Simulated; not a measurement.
# KSi4I3: one candidate of a structure search, part 2 of 3

Where does this trial cell of KSi4I3 go when cell and atoms are let free?

DFT PBE, scalar-relativistic, plane waves, PAW. Earlier steps stand in the parts before.

## (3) Coarse relaxation

input.yaml reads:

```yaml
crystal:
  lattice:
    - [7.65650431, 0.0, 0.0]
    - [0.0, 7.65650431, 0.0]
    - [0.0, 0.0, 7.65650431]
  atoms:
    - { symbol: K, position: [0.0, 0.0, 0.0] }
    - { symbol: Si, position: [0.5, 0.0, 0.0] }
    - { symbol: Si, position: [0.0, 0.5, 0.0] }
    - { symbol: Si, position: [0.0, 0.0, 0.5] }
    - { symbol: Si, position: [0.5, 0.5, 0.5] }
    - { symbol: I, position: [0.0, 0.5, 0.5] }
    - { symbol: I, position: [0.5, 0.0, 0.5] }
    - { symbol: I, position: [0.5, 0.5, 0.0] }
basis:
  ecutwfc: 420
kpoints:
  mp_grid: { grid: [2, 2, 2] }
hamiltonian:
  xc: pbe
scf:
  occupations: { method: gaussian, width: 0.1 }
  lower_state_search: "off"
output:
  forces: true
  stress: true
  eigenvalues: true
relax:
  adjacent_minimum: "off"
  f_tol: 0.04
  max_steps: 70
  cell: { stress_tol: 0.4 }
```

Run with:

```bash
$ dft run input.yaml --threads 1 --pin off --max-ram 2048MiB --backend cpu --events-out ev --progress --plain --runs-dir out
```

The log of the run:

```text
Warning: RAYON_NUM_THREADS=1 ignored (pool sized by the plan → 1); use --threads N
Engine: dft, aarch64-unknown-linux-gnu
Pseudopotentials: kind: paw
Pseudopotential: K, paw, valence charge 9, recommended cutoff 420 eV (normal), K.paw
Pseudopotential: Si, paw, valence charge 4, recommended cutoff 420 eV (normal), Si.paw
Pseudopotential: I, paw, valence charge 17, recommended cutoff 420 eV (normal), I.paw
Functional definition: PBE
  parameter kappa = 0.804
  parameter beta = 0.06672455060314922
  exchange = pbe_x(kappa = kappa, mu = beta*pi^2/3)
  correlation = pbe_c(beta = beta)
Crystal: 8 atoms, lattice volume = 448.840 Å³
Basis set: ecut = 420 eV, 8733 PW (Γ), exchange–correlation on 108×108×108 points (8 copies of the dense FFT grid, shifted against one another)
Bands: 46, of which v1, the nominal top of the filled ones, is band 38 counted from 1 (37 counted from 0)
Symmetry: 48 space group operations
Space group: Pm-3m (ITA 221), of the structure as read, at distance tolerance 7.7e-5 Å
k-points: 4 of 8
Non-local potential: K, projectors of the file, l = 0: 3, l = 1: 2, l = 2: 2
Non-local potential: Si, projectors of the file, l = 0: 2, l = 1: 2, l = 2: 2
Non-local potential: I, projectors of the file, l = 0: 2, l = 1: 2, l = 2: 2, l = 3: 2
PAW form: soft (Blöchl's): semilocal exchange-correlation on the pseudo side does not see the compensation charge
PAW one-centre angular grid: K, 110 points (default); XC on 64 Gauss nodes
PAW one-centre angular grid: Si, 110 points (default); XC on 64 Gauss nodes
PAW one-centre angular grid: I, 590 points (default); XC on 64 Gauss nodes
Initial density: superposition of atomic densities (neutral atoms: chi_scale 0, normalization atom), corrected by the library's trained network
Initial wavefunctions: pseudopotential atomic-orbital guess
Functional: x = pbe(κ = 0.804, μ = 0.2195149727645171), c = pbe(β = 0.06672455060314922)
SCF iter   1: F=—  HF=-26608.067144 eV  |F-HF|=—  |Δ(HF+E_count)|=         —  Δρ=8.46e-3  dr2=2.33e0  ethr=1.77e-3  ⟨swp⟩=6.8  Hψ=698  notcnv=0
preconditioner: auto → LDOS  [metal: Δε(μ)=0.097 eV  Ē_g=3.680 eV  σ=0.100 eV  W_gap=0.44  n_scr=80 (ndim 8)  ℏωp=9.9 eV  f_vac=0.076  D(μ)=23.44/eV (n_scr^D=250)  β→1.0]
SCF iter   2: F=—  HF=-26608.020981 eV  |F-HF|=—  |Δ(HF+E_count)|=   4.62e-2  Δρ=4.52e-3  dr2=3.77e-1  ethr=1.77e-3  ⟨swp⟩=11.8  Hψ=1368  notcnv=0  defer=3
automatic band count: the SCF goes on with 54 bands, as 46 were too few: the levels above may hold too much charge
SCF iter   3: F=—  HF=-26608.003883 eV  |F-HF|=—  |Δ(HF+E_count)|=   1.71e-2  Δρ=8.48e-4  dr2=1.12e-2  ethr=4.96e-4  ⟨swp⟩=1.2  Hψ=253  notcnv=0  defer=6
SCF iter   4: F=—  HF=-26608.003285 eV  |F-HF|=—  |Δ(HF+E_count)|=   5.98e-4  Δρ=3.23e-4  dr2=2.31e-3  ethr=1.47e-5  ⟨swp⟩=1.2  Hψ=212  notcnv=0  defer=6
SCF iter   5: F=—  HF=-26608.003449 eV  |F-HF|=—  |Δ(HF+E_count)|=   1.64e-4  Δρ=2.99e-4  dr2=2.16e-3  ethr=3.04e-6  ⟨swp⟩=2.0  Hψ=205  notcnv=0  defer=6
SCF iter   6: F=—  HF=-26608.003444 eV  |F-HF|=—  |Δ(HF+E_count)|=   5.05e-6  Δρ=1.34e-4  dr2=2.70e-4  ethr=2.84e-6  ⟨swp⟩=1.0  Hψ=193  notcnv=0  defer=6
SCF iter   7: F=—  HF=-26608.003457 eV  |F-HF|=—  |Δ(HF+E_count)|=   1.31e-5  Δρ=5.36e-5  dr2=3.95e-5  ethr=3.55e-7  ⟨swp⟩=1.8  Hψ=239  notcnv=0  defer=6
SCF iter   8: F=—  HF=-26608.003702 eV  |F-HF|=—  |Δ(HF+E_count)|=   2.45e-4  Δρ=2.36e-5  dr2=1.08e-5  ethr=5.20e-8  ⟨swp⟩=2.0  Hψ=200  notcnv=0  defer=6
SCF iter   9: F=—  HF=-26608.003702 eV  |F-HF|=—  |Δ(HF+E_count)|=   4.28e-7  Δρ=7.16e-6  dr2=1.73e-6  ethr=1.42e-8  ⟨swp⟩=2.2  Hψ=288  notcnv=0  defer=6
SCF iter  10: F=-26608.003702 eV  HF=-26608.003702 eV  |F-HF|=6.22e-10  |Δ(HF+E_count)|=   2.70e-8  Δρ=1.12e-6  dr2=1.45e-8  ethr=1.32e-10  ⟨swp⟩=14.2  Hψ=1234  notcnv=0
SCF 1 converged in 10 iterations: F = -26608.003702 eV  dr2 = 1.45e-8
relax step   1: F+E_penalty+E_count = -26608.00370211 eV  Δ(F+E_penalty+E_count) = +0.000e0 eV  max|allowed force component| = 1.525e-24 eV/Å  Δτ_max = 0.0000 Å  P = -3.586 GPa  Ω = 448.840 Å³  (10 SCF iters, dr2 threshold 1.00e-7 eV, accepted)
Crystal: 8 atoms, lattice volume = 385.398 Å³
Basis set: ecut = 420 eV, 7497 PW (Γ), exchange–correlation on 108×108×108 points (8 copies of the dense FFT grid, shifted against one another)
Bands: 54, of which v1, the nominal top of the filled ones, is band 38 counted from 1 (37 counted from 0)
Initial density: handed on by an earlier stage of this run
Initial wavefunctions: those handed on with the density
SCF iter   1: F=—  HF=-26609.738598 eV  |F-HF|=—  |Δ(HF+E_count)|=         —  Δρ=9.85e-3  dr2=2.63e0  ethr=3.10e-3  ⟨swp⟩=9.0  Hψ=859  notcnv=0
preconditioner: auto → LDOS  [metal: Δε(μ)=0.027 eV  Ē_g=5.684 eV  σ=0.100 eV  W_gap=0.15  n_scr=56 (ndim 8)  ℏωp=10.7 eV  f_vac=0.036  D(μ)=22.34/eV (n_scr^D=250)  β→1.0]
SCF iter   2: F=—  HF=-26609.440136 eV  |F-HF|=—  |Δ(HF+E_count)|=   2.98e-1  Δρ=5.12e-3  dr2=3.97e-1  ethr=3.10e-3  ⟨swp⟩=2.0  Hψ=273  notcnv=0  defer=21
SCF iter   3: F=—  HF=-26609.457418 eV  |F-HF|=—  |Δ(HF+E_count)|=   1.73e-2  Δρ=1.32e-3  dr2=3.18e-2  ethr=5.23e-4  ⟨swp⟩=1.5  Hψ=208  notcnv=0  defer=20
SCF iter   4: F=—  HF=-26609.466173 eV  |F-HF|=—  |Δ(HF+E_count)|=   8.75e-3  Δρ=1.09e-3  dr2=2.35e-2  ethr=4.19e-5  ⟨swp⟩=1.8  Hψ=244  notcnv=0  defer=20
SCF iter   5: F=—  HF=-26609.465728 eV  |F-HF|=—  |Δ(HF+E_count)|=   4.44e-4  Δρ=4.50e-4  dr2=1.64e-3  ethr=3.10e-5  ⟨swp⟩=1.0  Hψ=196  notcnv=0  defer=20
SCF iter   6: F=—  HF=-26609.466443 eV  |F-HF|=—  |Δ(HF+E_count)|=   7.15e-4  Δρ=2.33e-4  dr2=8.22e-4  ethr=2.15e-6  ⟨swp⟩=2.0  Hψ=286  notcnv=0  defer=20
SCF iter   7: F=—  HF=-26609.466580 eV  |F-HF|=—  |Δ(HF+E_count)|=   1.36e-4  Δρ=7.78e-5  dr2=4.45e-5  ethr=1.08e-6  ⟨swp⟩=1.8  Hψ=246  notcnv=0  defer=20
SCF iter   8: F=—  HF=-26609.466730 eV  |F-HF|=—  |Δ(HF+E_count)|=   1.50e-4  Δρ=2.93e-5  dr2=1.05e-5  ethr=5.85e-8  ⟨swp⟩=2.2  Hψ=327  notcnv=0  defer=20
SCF iter   9: F=—  HF=-26609.466730 eV  |F-HF|=—  |Δ(HF+E_count)|=   3.96e-7  Δρ=9.31e-6  dr2=1.08e-6  ethr=1.38e-8  ⟨swp⟩=2.8  Hψ=356  notcnv=0  defer=20
SCF iter  10: F=-26609.466730 eV  HF=-26609.466730 eV  |F-HF|=7.41e-9  |Δ(HF+E_count)|=   1.67e-7  Δρ=1.35e-6  dr2=1.54e-8  ethr=1.05e-9  ⟨swp⟩=13.5  Hψ=949  notcnv=0
SCF 2 converged in 10 iterations: F = -26609.466730 eV  dr2 = 1.54e-8
relax step   2: F+E_penalty+E_count = -26609.46672992 eV  Δ(F+E_penalty+E_count) = -1.463e0 eV  max|allowed force component| = 1.949e-25 eV/Å  Δτ_max = 0.0000 Å  P = -3.709 GPa  Ω = 385.398 Å³  energy of the carried Pulay correction = +2.855e-3 eV  (10 SCF iters, dr2 threshold 8.00e-7 eV, accepted)
Crystal: 8 atoms, lattice volume = 329.086 Å³
Basis set: ecut = 420 eV, 6451 PW (Γ), exchange–correlation on 108×108×108 points (8 copies of the dense FFT grid, shifted against one another)
SCF iter   1: F=—  HF=-26610.999666 eV  |F-HF|=—  |Δ(HF+E_count)|=         —  Δρ=1.09e-2  dr2=2.59e0  ethr=3.10e-3  ⟨swp⟩=9.2  Hψ=849  notcnv=0  defer=1
preconditioner: auto → LDOS  [metal: Δε(μ)=0.040 eV  Ē_g=7.514 eV  σ=0.100 eV  W_gap=0.22  n_scr=56 (ndim 8)  ℏωp=12.6 eV  f_vac=0.010  D(μ)=18.63/eV (n_scr^D=178)  β→1.0]
SCF iter   2: F=—  HF=-26610.704275 eV  |F-HF|=—  |Δ(HF+E_count)|=   2.95e-1  Δρ=7.61e-3  dr2=8.79e-1  ethr=3.10e-3  ⟨swp⟩=2.0  Hψ=271  notcnv=0  defer=19
preconditioner: auto → Resta (q_TF=auto, 2.137 Å⁻¹)  ε∞=4.5  [insulator: Δε(μ)=0.191 eV  Ē_g=6.225 eV  σ=0.100 eV  W_gap=0.55  n_scr=56 (ndim 8)  ℏωp=11.6 eV  f_vac=0.008  D(μ)=18.79/eV (n_scr^D=178)  ε∞_Penn≈4.5  β→0.5]
SCF iter   3: F=—  HF=-26610.741725 eV  |F-HF|=—  |Δ(HF+E_count)|=   3.74e-2  Δρ=6.21e-3  dr2=7.98e-1  ethr=1.16e-3  ⟨swp⟩=2.0  Hψ=226  notcnv=0  defer=20
SCF iter   4: F=—  HF=-26610.705073 eV  |F-HF|=—  |Δ(HF+E_count)|=   3.67e-2  Δρ=3.42e-3  dr2=2.34e-1  ethr=1.05e-3  ⟨swp⟩=1.2  Hψ=253  notcnv=0  defer=19
SCF iter   5: F=—  HF=-26610.694602 eV  |F-HF|=—  |Δ(HF+E_count)|=   1.05e-2  Δρ=7.49e-4  dr2=7.17e-3  ethr=3.08e-4  ⟨swp⟩=1.0  Hψ=197  notcnv=0  defer=19
SCF iter   6: F=—  HF=-26610.694597 eV  |F-HF|=—  |Δ(HF+E_count)|=   5.42e-6  Δρ=1.87e-4  dr2=1.38e-4  ethr=9.43e-6  ⟨swp⟩=1.8  Hψ=200  notcnv=0  defer=19
SCF iter   7: F=—  HF=-26610.694724 eV  |F-HF|=—  |Δ(HF+E_count)|=   1.28e-4  Δρ=9.10e-5  dr2=1.22e-4  ethr=1.82e-7  ⟨swp⟩=3.2  Hψ=432  notcnv=0  defer=19
SCF iter   8: F=—  HF=-26610.694723 eV  |F-HF|=—  |Δ(HF+E_count)|=   1.54e-6  Δρ=3.92e-5  dr2=3.19e-5  ethr=1.61e-7  ⟨swp⟩=1.0  Hψ=197  notcnv=0  defer=19
SCF iter   9: F=-26610.694722 eV  HF=-26610.694722 eV  |F-HF|=3.60e-7  |Δ(HF+E_count)|=   8.16e-7  Δρ=5.48e-6  dr2=4.84e-7  ethr=1.05e-9  ⟨swp⟩=12.5  Hψ=990  notcnv=0
SCF 3 converged in 9 iterations: F = -26610.694722 eV  dr2 = 4.84e-7
relax step   3: F+E_penalty+E_count = -26610.69472159 eV  Δ(F+E_penalty+E_count) = -1.228e0 eV  max|allowed force component| = 9.002e-25 eV/Å  Δτ_max = 0.0000 Å  P = -3.079 GPa  Ω = 329.086 Å³  energy of the carried Pulay correction = +5.781e-3 eV  (9 SCF iters, dr2 threshold 8.00e-7 eV, accepted)
[... 14 lines left out ...]
relax step   4: F+E_penalty+E_count = -26611.40955688 eV  Δ(F+E_penalty+E_count) = -7.148e-1 eV  max|allowed force component| = 1.162e-25 eV/Å  Δτ_max = 0.0000 Å  P = -1.146 GPa  Ω = 278.545 Å³  energy of the carried Pulay correction = +8.793e-3 eV  (9 SCF iters, dr2 threshold 8.00e-7 eV, accepted)
[... 13 lines left out ...]
relax step   5: F+E_penalty+E_count = -26611.46535933 eV  Δ(F+E_penalty+E_count) = -5.580e-2 eV  max|allowed force component| = 1.729e-26 eV/Å  Δτ_max = 0.0000 Å  P = +0.526 GPa  Ω = 255.363 Å³  energy of the carried Pulay correction = +1.032e-2 eV  (7 SCF iters, dr2 threshold 8.00e-7 eV, accepted)
[... 11 lines left out ...]
relax step   6: F+E_penalty+E_count = -26611.47469044 eV  Δ(F+E_penalty+E_count) = -9.331e-3 eV  max|allowed force component| = 2.368e-25 eV/Å  Δτ_max = 0.0000 Å  P = -0.054 GPa  Ω = 262.224 Å³  energy of the carried Pulay correction = +9.856e-3 eV  (6 SCF iters, dr2 threshold 6.91e-7 eV, accepted)
Basis set: ecut = 420 eV, 5137 PW (Γ), exchange–correlation on 90×90×90 points (8 copies of the dense FFT grid, shifted against one another)
Initial wavefunctions: pseudopotential atomic-orbital guess (no wavefunctions were taken with the density)
iter 1 solved again at ethr=2.98e-7 eV; its pass at ethr=3.10e-3 eV (dr2=2.27e-4 eV) is discarded
SCF iter   1: F=—  HF=-26611.470901 eV  |F-HF|=—  |Δ(HF+E_count)|=         —  Δρ=1.35e-4  dr2=5.65e-6  ethr=2.98e-7  ⟨swp⟩=3.0  Hψ=1685  notcnv=0
preconditioner: auto → Kerker (q_TF=auto, 2.219 Å⁻¹)  [metal: Δε(μ)=0.045 eV  Ē_g=9.562 eV  σ=0.100 eV  W_gap=0.25  n_scr=56 (ndim 8)  ℏωp=15.2 eV  f_vac=0.000  D(μ)=18.93/eV (n_scr^D=202)]
SCF iter   2: F=—  HF=-26611.470892 eV  |F-HF|=—  |Δ(HF+E_count)|=   9.44e-6  Δρ=6.95e-5  dr2=1.58e-6  ethr=7.44e-9  ⟨swp⟩=2.0  Hψ=352  notcnv=0
SCF iter   3: F=—  HF=-26611.470898 eV  |F-HF|=—  |Δ(HF+E_count)|=   6.23e-6  Δρ=8.40e-6  dr2=8.20e-8  ethr=2.08e-9  ⟨swp⟩=3.2  Hψ=399  notcnv=0
SCF iter   4: F=—  HF=-26611.470898 eV  |F-HF|=—  |Δ(HF+E_count)|=   1.08e-7  Δρ=1.99e-6  dr2=1.73e-8  ethr=1.08e-10  ⟨swp⟩=2.0  Hψ=292  notcnv=0
iter 5 did not close the SCF: its close was put off for the readings that it lacked (scf_convergence_deferred on its scf_iter line)
SCF iter   5: F=-26611.470898 eV  HF=-26611.470898 eV  |F-HF|=2.33e-10  |Δ(HF+E_count)|=   5.14e-9  Δρ=6.38e-7  dr2=2.24e-9  ethr=2.28e-11  ⟨swp⟩=2.0  Hψ=279  notcnv=0
SCF iter   6: F=-26611.470898 eV  HF=-26611.470898 eV  |F-HF|=1.46e-11  |Δ(HF+E_count)|=  4.58e-10  Δρ=1.39e-7  dr2=7.92e-11  ethr=2.94e-12  ⟨swp⟩=9.5  Hψ=1013  notcnv=0
SCF 7 converged in 6 iterations: F = -26611.470898 eV  dr2 = 7.92e-11
relax step   7: F+E_penalty+E_count = -26611.47089830 eV  Δ(F+E_penalty+E_count) = +3.792e-3 eV  max|allowed force component| = 2.078e-25 eV/Å  Δτ_max = 0.0000 Å  P = -0.063 GPa  Ω = 262.224 Å³  stress off target by 6.31e-2 GPa  SCF on the basis re-selected at this cell (its energy is not comparable with the rows above)  (6 SCF iters)
basis re-selected at this cell: Δ(F+E_penalty+E_count) = +3.792e-3 eV, ΔP = -0.009 GPa vs the last step (what re-selecting the basis moved, of the pressure what is left beyond the Pulay correction that the steps carried, after the strain that the cell walked since its last selection, with what the two solves' SCF thresholds leave and, on support functions, any second-order correction that the steps lacked; it is no measure of the basis error at this ecutwfc). The dense FFT grid was sized anew with the basis: this SCF ran on 45×45×45 points, the steps before it on 54×54×54, so part of this shift can come from that change (see relax.cell in the input reference). This SCF's stress stands 6.31e-2 GPa from its target on what of the cell is left free (relax.cell.stress_tol is 4.00e-1 GPa) and its largest allowed force component is 2.08e-25 eV/Å (relax.f_tol is 4.00e-2 eV/Å): within both
SCF converged after 6 iterations
Free energy (F): -26611.470898 eV
Harris-Foulkes:  -26611.470898 eV  (|F-HF|=1.46e-11)
Internal energy: -26611.376250 eV  (E = F + TS)
E sigma→0 (E₀):  -26611.423574 eV
Entropy (-TS):   -0.094648 eV (-11.831 meV/atom)
Fermi energy:    5.616808 eV
--- Per-component energies (eV) ---
  E_band       = -1295.499738
  E_kinetic    = 958.876509
  E_local      = -7360.110047  (includes V_loc(G=0)·N_el)
  E_nonlocal   = -157.245129
  E_hartree    = 3630.294337
  E_xc         = -730.333195
  E_vxc        = -723.589358  (∫ρ·V_xc dr)
  E_paw        = -17271.079665  (= ΣΔE_a)
  E_vpaw       = -1274.020317  (= ΣTr[D̂ρ^β])
  E_aug_tail   = -0.000148  (compensation charges beyond the density's cutoff)
  E_ewald      = -5681.778913
  E_smearing   = -0.094648  (= −TS)
  E_closure    = -0.000000  (closes the sum)
  Σ components = -26611.470898   (vs F -26611.470898, Δ=0.00e0)
--- Forces (eV/Å), atoms counted from 1 ---
  atom   1  K     -0.00000000    -0.00000000    -0.00000000
  atom   2  Si     0.00000000    -0.00000000    -0.00000000
  atom   3  Si    -0.00000000    -0.00000000     0.00000000
  atom   4  Si    -0.00000000    -0.00000000     0.00000000
  atom   5  Si    -0.00000000    -0.00000000    -0.00000000
  atom   6  I     -0.00000000     0.00000000    -0.00000000
  atom   7  I      0.00000000    -0.00000000     0.00000000
  atom   8  I     -0.00000000     0.00000000     0.00000000
  max |Σ_I F_I| component: 3.79e-25 eV/Å
--- Stress (GPa, compression-positive) ---
       -0.063127       0.000000      -0.000000
        0.000000      -0.063127      -0.000000
       -0.000000      -0.000000      -0.063127
  P = ⅓ Tr σ = -0.0631 GPa (-0.631 kbar)
--- Band table (eV) ---
  k-point 0: bands = ["-40.3284", "-40.3283", "-40.3283", "-40.3238", "-40.3238", "-40.3238", "-40.3235", "-40.3235", "-40.3235", "-40.3109", "-40.3109", "-40.3108", "-40.3101", "-40.3101", "-40.3101", "-24.5493", "-8.2160", "-8.1275", "-8.1275", "-8.1275", "-7.6996", "-7.6996", "-1.3008", "-0.9682", "-0.9682", "-0.7210", "0.4498", "0.4498", "0.4498", "1.5412", "1.5412", "1.5412", "2.1963", "2.1963", "2.1963", "5.9891", "5.9891", "5.9891", "7.7987", "7.7987", "7.7987", "8.0709", "8.0709", "8.0709", "8.5679", "8.5679", "8.5679", "9.0468", "9.0468", "9.0468", "10.1929", "10.1929", "10.1929", "10.3933"]
  k-point 1: bands = ["-40.3284", "-40.3283", "-40.3283", "-40.3238", "-40.3236", "-40.3236", "-40.3236", "-40.3236", "-40.3234", "-40.3109", "-40.3109", "-40.3108", "-40.3101", "-40.3101", "-40.3101", "-24.5492", "-8.2202", "-8.1270", "-8.1270", "-7.9525", "-7.8673", "-7.6771", "-1.6126", "-1.5645", "-1.5339", "-0.8177", "0.7354", "0.7354", "1.2770", "1.2770", "2.0117", "2.0117", "2.8286", "3.0268", "3.4036", "5.2923", "5.6443", "5.6443", "5.8565", "5.8778", "6.0255", "7.9310", "7.9310", "8.3396", "8.3396", "8.7713", "8.7713", "8.8178", "8.8558", "10.6346", "10.6346", "10.7991", "10.7991", "11.1580"]
  k-point 2: bands = ["-40.3283", "-40.3283", "-40.3283", "-40.3236", "-40.3236", "-40.3236", "-40.3236", "-40.3236", "-40.3236", "-40.3109", "-40.3109", "-40.3109", "-40.3102", "-40.3101", "-40.3101", "-24.5491", "-8.1656", "-8.1656", "-8.1264", "-7.8457", "-7.8143", "-7.8143", "-2.0712", "-1.9994", "-1.4418", "-1.4418", "1.2661", "1.3016", "1.3016", "2.6075", "2.6258", "3.1643", "3.1643", "3.5085", "3.5322", "4.5535", "5.2696", "5.4636", "5.4636", "5.7431", "5.8029", "5.8029", "5.9228", "5.9497", "8.1873", "8.2766", "8.2766", "10.9248", "10.9248", "11.0608", "11.0731", "11.7095", "11.7181", "11.7181"]
  k-point 3: bands = ["-40.3283", "-40.3283", "-40.3283", "-40.3236", "-40.3236", "-40.3236", "-40.3236", "-40.3236", "-40.3236", "-40.3109", "-40.3109", "-40.3109", "-40.3102", "-40.3101", "-40.3101", "-24.5491", "-8.1419", "-8.1419", "-8.1419", "-7.8177", "-7.8177", "-7.8177", "-2.4355", "-1.9397", "-1.9397", "-1.9397", "2.6699", "2.6699", "2.6876", "2.6876", "2.6876", "3.5824", "3.7565", "3.7565", "3.7565", "4.0622", "5.1380", "5.1380", "5.1380", "5.5992", "5.5992", "5.5992", "5.6623", "5.6623", "5.6623", "5.6927", "5.6927", "10.9517", "10.9517", "10.9517", "12.6349", "12.8687", "12.8687", "12.8687"]
--- Relaxed structure (6 steps of the walk, 6 accepted, 1 SCFs on fresh bases) ---
  F+E_penalty+E_count = -26611.47089830 eV   max|allowed force component| = 2.078e-25 eV/Å   (the final SCF, on the basis selected at the relaxed cell)
  cell:  # Å, volume = 262.2240 Å³
    - [6.400650799219284, 3.0654384957729695e-33, 3.3382785702712086e-33]
    - [1.4604968754502735e-33, 6.400650799219284, 3.851859888774472e-34]
    - [3.3382785702712086e-33, 5.135813185032629e-34, 6.400650799219284]
  atoms:
    - { symbol: K, position: [8.947727500478618e-43, -4.81420591734037e-42, 7.223215341208302e-44] }
    - { symbol: Si, position: [0.5, -3.8849490345897293e-42, 4.0996618457043917e-44] }
    - { symbol: Si, position: [-1.819423637359872e-42, 0.5, -1.1303355932802617e-42] }
    - { symbol: Si, position: [1.7648529663713302e-42, 1.8347820917581807e-43, 0.5] }
    - { symbol: Si, position: [0.5, 0.5, 0.5] }
    - { symbol: I, position: [6.10659100341419e-42, 0.5, 0.5] }
    - { symbol: I, position: [0.5, -1.4407691426080457e-42, 0.5] }
    - { symbol: I, position: [0.5, 0.5, -9.273046402295287e-43] }
```

It took 44 s on 1 thread of Arm Neoverse V2, shared host; peak memory 0.6 GiB.

Relaxation path:

| step | energy from step 1 (eV/cell) | largest force component (eV/Å) | pressure (GPa) | volume (Å³) |
| --- | --- | --- | --- | --- |
| 1 | 0.0000 | 0.0000 | -3.59 | 448.84 |
| 2 | -1.4630 | 0.0000 | -3.71 | 385.40 |
| 3 | -2.6910 | 0.0000 | -3.08 | 329.09 |
| 4 | -3.4059 | 0.0000 | -1.15 | 278.55 |
| 5 | -3.4617 | 0.0000 | 0.53 | 255.36 |
| 6 | -3.4710 | 0.0000 | -0.05 | 262.22 |
| 7 | -3.4672 | 0.0000 | -0.06 | 262.22 |

Step 1 is the start. Step 7 repeats the geometry before it on a plane-wave basis chosen anew for that cell, so its energy need not be comparable with the rows above.

|  | before | after | change |
| --- | --- | --- | --- |
| a (Å) | 7.657 | 6.401 | -16.4 % |
| b (Å) | 7.657 | 6.401 | -16.4 % |
| c (Å) | 7.657 | 6.401 | -16.4 % |
| volume (Å³/atom) | 56.11 | 32.78 | -41.6 % |
| shortest distance (Å) | 3.828 | 3.200 | -16.4 % |
| space group (0.01 Å) | Pm-3m | Pm-3m | same |

The run keeps the 48 symmetry operations of the start, so it could not have lowered the symmetry.

## (4) Coarse relaxation, continued

The end of the coarse run is made exact in the group found at a tolerance of 0.06 Å and reduced to its primitive cell.

Edit input.yaml of step 3 so:

```diff
@@ -2,5 +2,5 @@
   lattice:
-    - [7.65650431, 0.0, 0.0]
-    - [0.0, 7.65650431, 0.0]
-    - [0.0, 0.0, 7.65650431]
+    - [6.4006507992, 0.0, 0.0]
+    - [0.0, 6.4006507992, 0.0]
+    - [0.0, 0.0, 6.4006507992]
   atoms:
@@ -17,3 +17,3 @@
 kpoints:
-  mp_grid: { grid: [2, 2, 2] }
+  mp_grid: { grid: [4, 4, 4] }
 hamiltonian:
```

Run with:

```bash
$ dft run input.yaml --threads 1 --pin off --max-ram 2048MiB --backend cpu --events-out ev --progress --plain --runs-dir out
```

The log of the run, shortened:

```text
[...]
relax step   3: F+E_penalty+E_count = -26612.31424837 eV  Δ(F+E_penalty+E_count) = +1.031e-3 eV  max|allowed force component| = 1.358e-28 eV/Å  Δτ_max = 0.0000 Å  P = -0.394 GPa  Ω = 249.446 Å³  stress off target by 3.94e-1 GPa  SCF on the basis re-selected at this cell (its energy is not [...]
SCF converged after 6 iterations
Free energy (F): -26612.314248 eV
[...]
E sigma→0 (E₀):  -26612.269852 eV
[...]
    - { symbol: Si, position: [-8.780566625594881e-47, -6.100410576832471e-47, 0.49999999999999994] }
    - { symbol: Si, position: [0.49999999999999994, 0.49999999999999994, 0.49999999999999994] }
    - { symbol: I, position: [9.70357919057812e-46, 0.49999999999999994, 0.49999999999999994] }
    - { symbol: I, position: [0.49999999999999994, -8.837047572972447e-47, 0.49999999999999994] }
    - { symbol: I, position: [0.49999999999999994, 0.49999999999999994, -3.7632527118098115e-47] }
```

Run time: 32 s. Hardware: 1 thread of Arm Neoverse V2, shared host; peak memory 0.51 GiB.

[end of part 2 of 3]
